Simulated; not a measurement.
# YAgS2 (I-III-VI2 or I-V-VI2 ordering on rocksalt lattice): from bands to localised orbitals, part 4 of 4

Aim: build maximally localised Wannier functions for YAgS2 (I-III-VI2 or I-V-VI2 ordering on rocksalt lattice) from several sets of trial orbitals, and check spreads and centres, and how well the models interpolate the bands. The runs, in order: PBE, anion s p, 4×4×4; PBE, anion s p, 4×4×2; PBE, anion s p, 6×6×4; PBE, anion p, 4×4×4; PBE, metal d and anion p, 4×4×4; PBE, metal d, 4×4×4; r2SCAN, anion s p, 4×4×4; r2SCAN, metal d and anion p, disentangled, 4×4×4; r2SCAN, metal d and anion p, 4×4×4 (level, trial orbitals, Wannier mesh).

Plane waves, PAW. The steps go on from the part before.

### 9 r2SCAN, metal d and anion p, disentangled, 4×4×4

The input, input.yaml:

```yaml
crystal:
  lattice:
    - [3.9389632129, 0.0, 0.0]
    - [0.0, 3.9389632129, 0.0]
    - [0.0, 0.0, 5.4340929071]
  atoms:
    - { symbol: Ag, position: [0.0, 0.0, 0.0] }
    - { symbol: S, position: [0.0, 0.0, 0.5] }
    - { symbol: "Y", position: [0.5, 0.5, 0.5] }
    - { symbol: S, position: [0.5, 0.5, 0.0] }
kpoints:
  mp_grid: { grid: [6, 6, 4] }
  band_path:
    path:
      - [[0.0, 0.0, 0.0], [0.0, 0.5, 0.0], [0.5, 0.5, 0.0], [0.0, 0.0, 0.0], [0.0, 0.0, 0.5], [0.0, 0.5, 0.5], [0.5, 0.5, 0.5], [0.0, 0.0, 0.5]]
      - [[0.0, 0.5, 0.0], [0.0, 0.5, 0.5]]
      - [[0.5, 0.5, 0.0], [0.5, 0.5, 0.5]]
    npoints: 10
hamiltonian:
  xc: r2scan
scf:
  occupations: { method: fermi_dirac, width: 0.02 }
  n_extra_bands: 16
output:
  forces: false
  stress: false
  eigenvalues: true
  wannier:
    kmesh: [4, 4, 4]
    projections:
      - { species: Ag, l: d, shell: 4 }
      - { species: "Y", l: d, shell: 4 }
      - { species: S, l: p, shell: 3 }
    minimise: true
    write_hr: true
    conv_tol: 1.0e-08
    max_iter: 3000
    disentanglement: { window: [0.57, 19.57], frozen_window: [4.57, 11.57] }
  write_density: true
  write_potential: true
  elf: true
  volumetric_format: npy
```

Started as:

```
> dft run input.yaml --threads 4 --pin off --max-ram 3686MiB --backend cpu --events-out ev --progress --plain --runs-dir out
```

Standard output:

```text
Warning: RAYON_NUM_THREADS=4 ignored (pool sized by the plan → 4); use --threads N
scf.n_extra_bands = 16 over 21 filled bands (N_el = 42.0): the run solves 37 bands
Engine: dft, aarch64-unknown-linux-gnu
Pseudopotentials: kind: paw
Pseudopotential: Ag, paw, valence charge 19, recommended cutoff 500 eV (meta_gga), Ag.paw
Pseudopotential: S, paw, valence charge 6, recommended cutoff 500 eV (meta_gga), S.paw
Pseudopotential: Y, paw, valence charge 11, recommended cutoff 500 eV (meta_gga), Y.paw
Functional definition: r2SCAN
  parameter k0 = 0.174
  parameter k1 = 0.065
  parameter a1 = 4.9479
  exchange = r2scan_x(k0 = k0, k1 = k1, a1 = a1)
  correlation = r2scan_c
Crystal: 4 atoms, lattice volume = 84.312 Å³
Basis set: ecut = 500 eV, 2123 PW (Γ), exchange–correlation on 120×120×160 points (64 copies of the dense FFT grid, shifted against one another)
Bands: 37, of which v1, the nominal top of the filled ones, is band 21 counted from 1 (20 counted from 0)
Symmetry: 16 space group operations
Space group: P4/mmm (ITA 123), of the structure as read, at distance tolerance 4.4e-5 Å
k-points: 30 of 144
Non-local potential: Ag, projectors of the file, l = 0: 3, l = 1: 2, l = 2: 2, l = 3: 1
Non-local potential: S, projectors of the file, l = 0: 2, l = 1: 2, l = 2: 2
Non-local potential: Y, projectors of the file, l = 0: 3, l = 1: 2, l = 2: 2, l = 3: 1
PAW form: soft (Blöchl's): semilocal exchange-correlation on the pseudo side does not see the compensation charge
PAW frozen core: Ag, regenerated for the run's functional (the file was generated under x = pbe(κ = 0.804, μ = 0.2195149727645171), c = pbe(β = 0.06672455060314922))
PAW frozen core: S, regenerated for the run's functional (the file was generated under x = pbe(κ = 0.804, μ = 0.2195149727645171), c = pbe(β = 0.06672455060314922))
PAW frozen core: Y, regenerated for the run's functional (the file was generated under x = pbe(κ = 0.804, μ = 0.2195149727645171), c = pbe(β = 0.06672455060314922))
PAW one-centre angular grid: Ag, 590 points (default); XC on 160 Gauss nodes
PAW one-centre angular grid: S, 302 points (default); XC on 160 Gauss nodes
PAW one-centre angular grid: Y, 590 points (default); XC on 160 Gauss nodes
Initial density: superposition of atomic densities (neutral atoms: chi_scale 0, normalization atom), corrected by the library's trained network
Initial wavefunctions: pseudopotential atomic-orbital guess
Functional: x = r2scan, c = r2scan; τ floored in thin density (d = 2e-4 eV/Å³)
SCF iter   1: F=—  HF=-13281.147015 eV  |F-HF|=—  |Δ(HF+E_count)|=         —  Δρ=9.85e-3  dr2=1.31e-1  dr2_τ=1.77e-2  ethr=1.77e-3  ⟨swp⟩=6.1  Hψ=4995  notcnv=0  defer=61
preconditioner: auto → Resta (q_TF=auto, 2.429 Å⁻¹)  ε∞=3.7  [insulator: Δε(μ)=0.054 eV  Ē_g=12.507 eV  σ=0.020 eV  W_gap=0.51  n_scr=20 (ndim 8)  ℏωp=20.6 eV  f_vac=0.000  D(μ)=0.88/eV (n_scr^D=2)  ε∞_Penn≈3.7]
SCF iter   2: F=—  HF=-13281.154610 eV  |F-HF|=—  |Δ(HF+E_count)|=   7.60e-3  Δρ=4.59e-3  dr2=2.14e-2  dr2_τ=1.69e-3  ethr=3.12e-4  ⟨swp⟩=2.2  Hψ=1717  notcnv=0  defer=288
preconditioner: auto → Kerker (q_TF=auto, 2.429 Å⁻¹)  [metal: Δε(μ)=0.052 eV  Ē_g=12.348 eV  σ=0.020 eV  W_gap=0.49  n_scr=20 (ndim 8)  ℏωp=20.6 eV  f_vac=0.000  D(μ)=0.89/eV (n_scr^D=2)]
SCF iter   3: F=—  HF=-13281.151133 eV  |F-HF|=—  |Δ(HF+E_count)|=   3.48e-3  Δρ=1.71e-3  dr2=3.53e-3  dr2_τ=1.41e-4  ethr=5.10e-5  ⟨swp⟩=2.3  Hψ=1314  notcnv=0  defer=288
SCF iter   4: F=—  HF=-13281.150713 eV  |F-HF|=—  |Δ(HF+E_count)|=   4.20e-4  Δρ=4.74e-4  dr2=2.34e-4  dr2_τ=8.04e-6  ethr=8.40e-6  ⟨swp⟩=2.1  Hψ=1331  notcnv=0  defer=288
SCF iter   5: F=—  HF=-13281.150720 eV  |F-HF|=—  |Δ(HF+E_count)|=   6.77e-6  Δρ=1.41e-4  dr2=4.43e-5  dr2_τ=8.35e-7  ethr=5.57e-7  ⟨swp⟩=2.1  Hψ=1246  notcnv=0  defer=288
SCF iter   6: F=—  HF=-13281.150717 eV  |F-HF|=—  |Δ(HF+E_count)|=   2.15e-6  Δρ=9.11e-5  dr2=1.11e-5  dr2_τ=4.22e-7  ethr=1.05e-7  ⟨swp⟩=2.0  Hψ=1258  notcnv=0  defer=288
SCF iter   7: F=—  HF=-13281.150716 eV  |F-HF|=—  |Δ(HF+E_count)|=   1.82e-6  Δρ=1.84e-5  dr2=3.42e-7  dr2_τ=2.20e-8  ethr=2.64e-8  ⟨swp⟩=2.1  Hψ=1148  notcnv=0  defer=288
SCF iter   8: F=-13281.150716 eV  HF=-13281.150716 eV  |F-HF|=6.58e-9  |Δ(HF+E_count)|=   6.49e-8  Δρ=3.04e-6  dr2=1.72e-8  dr2_τ=4.67e-10  ethr=2.38e-10  ⟨swp⟩=9.0  Hψ=4761  notcnv=0
SCF 1 converged in 8 iterations: F = -13281.150716 eV  dr2 = 1.72e-8
NSCF: frozen V_eff on 93 k-points
NSCF: frozen V_eff on 22 k-points
the Wannier pass solved 22 of the 64 points of its mesh, and has the states at the others by symmetry: states obtained by the crystal's operations at points that were solved too leave a residual of 3.16e-13 eV (read by the count's bands and the next), within 6.67e-6 eV
NSCF: frozen V_eff on 22 k-points
the Wannier pass solved 22 of the 64 points of its mesh, and has the states at the others by symmetry: states obtained by the crystal's operations at points that were solved too leave a residual of 4.22e-13 eV (read by the count's bands and the next), within 6.67e-6 eV
SCF converged after 8 iterations
Free energy (F): -13281.150716 eV
Harris-Foulkes:  -13281.150716 eV  (|F-HF|=6.58e-9)
Internal energy: -13281.149301 eV  (E = F + TS)
E sigma→0 (E₀):  -13281.150008 eV
Entropy (-TS):   -0.001415 eV (-0.354 meV/atom)
Fermi energy:    10.463157 eV
--- Per-component energies (eV) ---
  E_band       = -457.407254
  E_kinetic    = 1047.315028
  E_local      = -3982.111297  (includes V_loc(G=0)·N_el)
  E_nonlocal   = 189.769378
  E_hartree    = 1706.553687
  E_xc         = -530.939543
  E_vxc        = -674.552229  (∫ρ·V_xc dr)
  E_paw        = -7985.292172  (= ΣΔE_a)
  E_vpaw       = -490.388972  (= ΣTr[D̂ρ^β])
  E_aug_tail   = 0.000067  (compensation charges beyond the density's cutoff)
  E_vtau       = 39.455782  (kinetic-family band-sum trace: ∫τ·v_τ [+ j·A + Jᵃ·Aᵃ] dr)
  E_ewald      = -3725.561649
  E_core_change = -0.882798  (= ΣΔE_core)
  E_smearing   = -0.001415  (= −TS)
  E_closure    = 0.000000  (closes the sum)
  Σ components = -13281.150716   (vs F -13281.150716, Δ=0.00e0)
--- Band table (eV; the first three rows and the last of 30) ---
  k-point 0: bands = ["-83.0794", "-45.7886", "-45.7185", "-45.7185", "-34.6965", "-14.0067", "-14.0067", "-13.9488", "-4.1195", "-2.8002", "5.6432", "6.4532", "6.7253", "6.7253", "6.7725", "6.9112", "7.0439", "7.0439", "8.4655", "8.5748", "8.5748", "9.8594", "11.8818", "12.1708", "12.7027", "12.7027", "13.3921", "14.3303", "18.5441", "20.0135", "20.0630", "21.7830", "21.7830", "22.6021", "22.6021", "23.0521", "24.0396"]
  k-point 1: bands = ["-83.0794", "-45.7886", "-45.7185", "-45.7185", "-34.6964", "-14.0066", "-14.0066", "-13.9615", "-4.0270", "-2.7253", "5.0823", "6.4233", "6.4233", "6.4703", "6.5880", "6.7757", "7.4563", "7.4563", "8.2764", "8.3497", "8.3497", "9.8313", "12.1621", "12.8379", "13.2432", "13.2432", "13.4698", "16.0288", "17.8479", "19.1020", "20.6892", "20.6892", "21.2325", "21.2325", "21.2978", "22.3250", "23.3364"]
  k-point 2: bands = ["-83.0794", "-45.7886", "-45.7185", "-45.7185", "-34.6963", "-14.0064", "-14.0064", "-13.9742", "-3.9315", "-2.6482", "4.7763", "5.8925", "6.2673", "6.2673", "6.4877", "6.7788", "7.8757", "7.8757", "7.9944", "7.9944", "8.4034", "9.8028", "12.1533", "13.3280", "13.8578", "13.8578", "14.5527", "17.1955", "17.4636", "19.4520", "19.4893", "19.9348", "19.9348", "20.1044", "20.1044", "22.0791", "23.4719"]
  k-point 29: bands = ["-83.0793", "-45.7884", "-45.7197", "-45.7197", "-34.6816", "-14.1280", "-14.1280", "-13.9476", "-3.6049", "-2.1769", "4.9884", "5.5057", "5.5057", "6.3393", "6.3393", "6.3493", "7.1363", "7.3536", "7.3808", "7.3808", "8.2685", "12.7745", "12.7745", "13.8872", "14.2224", "14.5067", "14.7778", "17.5404", "17.5404", "17.7239", "19.6206", "19.6206", "19.8620", "20.8199", "22.5026", "23.2421", "23.2421"]
Wannier search: line search 1 of at most 3000: gauge-dependent spread (as the search counts it) 1.2126058 Å², largest recent change 6.1e-1 Å² and fall left 8.0e-4 Å² against conv_tol 1.0e-8 Å², 0 stops escaped
```

Wall time 10 s (4 threads of Arm Neoverse V2, shared host); peak memory 0.59 GiB.

The windows are typed on the program's own energy scale, on which the last band filled by count tops at 10.57 eV (the bands overlap, so it is not filled everywhere).

The head of wannier.spreads.toml:

```toml
omega_i_ang2 = 25.481914397925664
omega_d_ang2 = 0.00000000000000000000000000034404664157233998
omega_od_ang2 = 1.2109287982392265
omega_total_ang2 = 26.69284319616489
least_projectability = 0.3850472790991552
b_vectors_match_mmn = true
n_iter = 9
converged = true
rejected_fitted_steps = 0
dis_converged = true
dis_n_iter = 106
dis_n_moved = 0
dis_level_miss = 0.0034691647419077196
```

The functions (centres in Å, on-site energies from the highest level of the last filled band):

```
 n      x      y      z  spread (Å²)  on-site (eV)  nearest atoms  distance (Å)
 1  0.000  0.000  0.000        0.884        -3.497            Ag1          0.00
 2  0.000  0.000  0.000        0.720        -3.771            Ag1          0.00
 3  0.000  0.000  0.000        0.720        -3.771            Ag1          0.00
 4  0.000  0.000  0.000        0.710        -3.683            Ag1          0.00
 5  0.000  0.000  0.000        0.828        -3.426            Ag1          0.00
 6  1.969  1.969  2.717        2.749         3.101             Y3          0.00
 7  1.969  1.969  2.717        2.201         1.862             Y3          0.00
 8  1.969  1.969  2.717        2.201         1.862             Y3          0.00
 9  1.969  1.969  2.717        2.252         1.670             Y3          0.00
10  1.969  1.969  2.717        2.100         3.099             Y3          0.00
11  0.000  0.000  2.717        1.930        -3.700             S2          0.00
12  0.000  0.000  2.717        1.730        -3.544             S2          0.00
13  0.000  0.000  2.717        1.730        -3.544             S2          0.00
14  1.969  1.969  0.000        2.006        -2.976             S4          0.00
15  1.969  1.969  0.000        1.967        -2.885             S4          0.00
16  1.969  1.969  0.000        1.967        -2.885             S4          0.00
```

The largest hoppings ⟨m, 0|H|n, R⟩, one of each Hermitian pair (signs follow the phases of the functions):

```
 m   n      R  distance (Å)  t (eV)
 6  14  0 0 0          2.72  -1.518
 6  14  0 0 1          2.72   1.518
10  12  0 0 0          2.79  -1.049
10  12  1 1 0          2.79   1.049
10  13  1 0 0          2.79   1.049
10  13  0 1 0          2.79  -1.049
10  12  1 0 0          2.79  -1.049
10  12  0 1 0          2.79   1.049
```

Interpolated bands at the corners of the path, eV from the highest level of the last filled band (the lowest 8 left out):

```
point     e9    e10    e11    e12   e13   e14   e15   e16
    Γ  -2.10  -1.99  -1.99  -0.71  1.60  2.13  2.13  2.75
    X  -2.73  -2.12   0.00   2.36  2.45  2.99  3.44  6.45
    M  -3.10  -3.10  -2.61   0.82  0.82  2.93  3.76  3.93
    Γ  -2.10  -1.99  -1.99  -0.71  1.60  2.13  2.13  2.75
    Z  -2.58  -2.58  -2.17  -0.77  1.58  3.29  3.29  3.63
    R  -3.00  -0.31  -0.10   3.07  3.36  3.71  6.47  7.08
    A  -3.19  -3.19  -2.30   2.20  2.20  3.32  3.69  3.94
    Z  -2.58  -2.58  -2.17  -0.77  1.58  3.29  3.29  3.63
    X  -2.73  -2.12   0.00   2.36  2.45  2.99  3.44  6.45
    R  -3.00  -0.31  -0.10   3.07  3.36  3.71  6.47  7.08
    M  -3.10  -3.10  -2.61   0.82  0.82  2.93  3.76  3.93
    A  -3.19  -3.19  -2.30   2.20  2.20  3.32  3.69  3.94
```

Along the path each interpolated band stays within 0.01, 0.03, 0.02, 0.03, 0.02, 0.02, 0.02, 0.02, 0.03, 0.07, 0.06, 0.32 and so on, 1.15 at most for the rest, eV of the nearest computed level, from the lowest band up; bands outside the frozen window needn't match, and between the mesh's points a coarse mesh lets the others stray too.

Misses of an eV or more mean that the model does not follow those bands.

### 10 r2SCAN, metal d and anion p, 4×4×4

input.yaml, as its differences from that of step 9:

```diff
@@ -22,3 +22,3 @@
   occupations: { method: fermi_dirac, width: 0.02 }
-  n_extra_bands: 16
+  n_extra_bands: 6
 output:
@@ -37,3 +37,2 @@
     max_iter: 3000
-    disentanglement: { window: [0.57, 19.57], frozen_window: [4.57, 11.57] }
   write_density: true
```

Started as:

```
> dft run input.yaml --threads 4 --pin off --max-ram 3686MiB --backend cpu --events-out ev --progress --plain --runs-dir out
```

Standard output, cut to the lines that bear on the results:

```text
Warning: RAYON_NUM_THREADS=4 ignored (pool sized by the plan → 4); use --threads N
scf.n_extra_bands = 6 over 21 filled bands (N_el = 42.0): the run solves 27 bands
[...]
[... 5 set-up lines as earlier in the session ...]
[...]
Crystal: 4 atoms, lattice volume = 84.312 Å³
[...]
WARN: eigensolver did not converge in 2 slots of this pass, the one above among them; of largest residual over every band (k=16): 1 band(s) unlocked (lowest unlocked band 26, counted from 0; max residual 6.70e-5 eV among the unlocked bands, 6.70e-5 eV over every band); of lowest unlocked [...]
SCF converged after 8 iterations
Free energy (F): -13281.150716 eV
[...]
E sigma→0 (E₀):  -13281.150008 eV
Entropy (-TS):   -0.001416 eV (-0.354 meV/atom)
Fermi energy:    10.463183 eV
[...]
--- Band table (eV; the first three rows and the last of 30) ---
[... band rows left out ...]
[...]
Wannier search: line search 1 of at most 3000: gauge-dependent spread (as the search counts it) 2.4327032 Å², largest recent change 5.1e-1 Å² and fall left 1.3e-3 Å² against conv_tol 1.0e-8 Å², 0 stops escaped
```

Run time: 7.2 s. Hardware: 4 threads of Arm Neoverse V2, shared host; peak memory 0.54 GiB.

The eigensolver's warning concerns residuals under 0.0001 eV, too small to move the results.

wannier.win names the bands that the functions span: combinations of 11-30 (counted from 1; 21 are filled by count, though the bands overlap). Combinations are drawn from entangled bands, so such a model needn't follow any one band.

The head of wannier.spreads.toml:

```toml
omega_i_ang2 = 29.922940145640894
omega_d_ang2 = 0.0000000000000000000000000012412329085753907
omega_od_ang2 = 2.4185923433324237
omega_total_ang2 = 32.341532488973314
least_projectability = 0.3905123357879182
b_vectors_match_mmn = true
n_iter = 22
converged = true
rejected_fitted_steps = 0
```

The functions (centres in Å, on-site energies from the highest level of the last filled band):

```
 n      x      y      z  spread (Å²)  on-site (eV)  nearest atoms  distance (Å)
 1  0.000  0.000  0.000        0.833        -3.491            Ag1          0.00
 2  0.000  0.000  0.000        0.711        -3.759            Ag1          0.00
 3  0.000  0.000  0.000        0.711        -3.759            Ag1          0.00
 4  0.000  0.000  0.000        0.705        -3.681            Ag1          0.00
 5  0.000  0.000  0.000        0.788        -3.412            Ag1          0.00
 6  1.969  1.969  2.717        4.432         2.926             Y3          0.00
 7  1.969  1.969  2.717        2.645         1.747             Y3          0.00
 8  1.969  1.969  2.717        2.645         1.747             Y3          0.00
 9  1.969  1.969  2.717        2.376         1.681             Y3          0.00
10  1.969  1.969  2.717        4.432         2.926             Y3          0.00
11  0.000  0.000  2.717        1.855        -3.662             S2          0.00
12  0.000  0.000  2.717        2.075        -3.633             S2          0.00
13  0.000  0.000  2.717        2.075        -3.633             S2          0.00
14  1.969  1.969  0.000        2.330        -2.963             S4          0.00
15  1.969  1.969  0.000        1.865        -2.855             S4          0.00
16  1.969  1.969  0.000        1.865        -2.855             S4          0.00
```

Along the path each interpolated band stays within 0.02, 0.07, 0.10, 0.05, 0.03, 0.04, 0.02, 0.02, 0.04, 0.07, 0.07, 0.33 and so on, 1.78 at most for the rest, eV of the nearest computed level, from the lowest band up.

Misses of an eV or more mean that the model does not follow those bands.

### 11 Comparison

```
                                             run  functions  total spread (Å²)  invariant part (Å²)  mean spread (Å²)  largest miss of a band (eV)   time
                           PBE, anion s p, 4×4×4          8             21.017               18.762             2.627                         0.66  2.7 s
                           PBE, anion s p, 4×4×2          8             18.216               15.971             2.277                         0.65  2.3 s
                           PBE, anion s p, 6×6×4          8             25.561               23.216             3.195                         0.60  3.3 s
                             PBE, anion p, 4×4×4          6             20.603               20.283             3.434                         0.71  2.6 s
                 PBE, metal d and anion p, 4×4×4         16             32.775               30.282             2.048                         1.89  4.3 s
                             PBE, metal d, 4×4×4         10             27.900               27.270             2.790                         2.10  3.7 s
                        r2SCAN, anion s p, 4×4×4          8             20.399               18.169             2.550                         0.66  4.8 s
r2SCAN, metal d and anion p, disentangled, 4×4×4         16             26.693               25.482             1.668                         1.15   10 s
              r2SCAN, metal d and anion p, 4×4×4         16             32.342               29.923             2.021                         1.78  7.2 s
```

### 12 Results

The summary covers parts 1 to 4.

| quantity | value |
| --- | --- |
| total spread, PBE, anion s p, 4×4×4 | 21.02 Å² over 8 functions |
| total spread, PBE, anion s p, 4×4×2 | 18.22 Å² over 8 functions |
| total spread, PBE, anion s p, 6×6×4 | 25.56 Å² over 8 functions |
| total spread, PBE, anion p, 4×4×4 | 20.60 Å² over 6 functions |
| total spread, PBE, metal d and anion p, 4×4×4 | 32.78 Å² over 16 functions |
| total spread, PBE, metal d, 4×4×4 | 27.90 Å² over 10 functions |
| total spread, r2SCAN, anion s p, 4×4×4 | 20.40 Å² over 8 functions |
| total spread, r2SCAN, metal d and anion p, disentangled, 4×4×4 | 26.69 Å² over 16 functions |
| total spread, r2SCAN, metal d and anion p, 4×4×4 | 32.34 Å² over 16 functions |
| centres of the first set | 0.32 to 0.60 Å from the nearest atom |

In words: With PBE, anion s p, 4×4×4 the 8 functions move off the atoms, with a mean spread of 2.63 Å²; 89 % of the total is gauge invariant. The total spread goes from 18.22 Å² on 4×4×2 to 25.56 Å² on 6×6×4: finite differences in k understate it on coarse meshes, while the largest miss of a band goes from 0.65 to 0.60 eV. On one set and mesh the functional gives 21.02 (PBE), 20.40 (r2SCAN) Å². The disentangled models miss some band by up to 1.1 eV, which may lie outside their frozen windows.
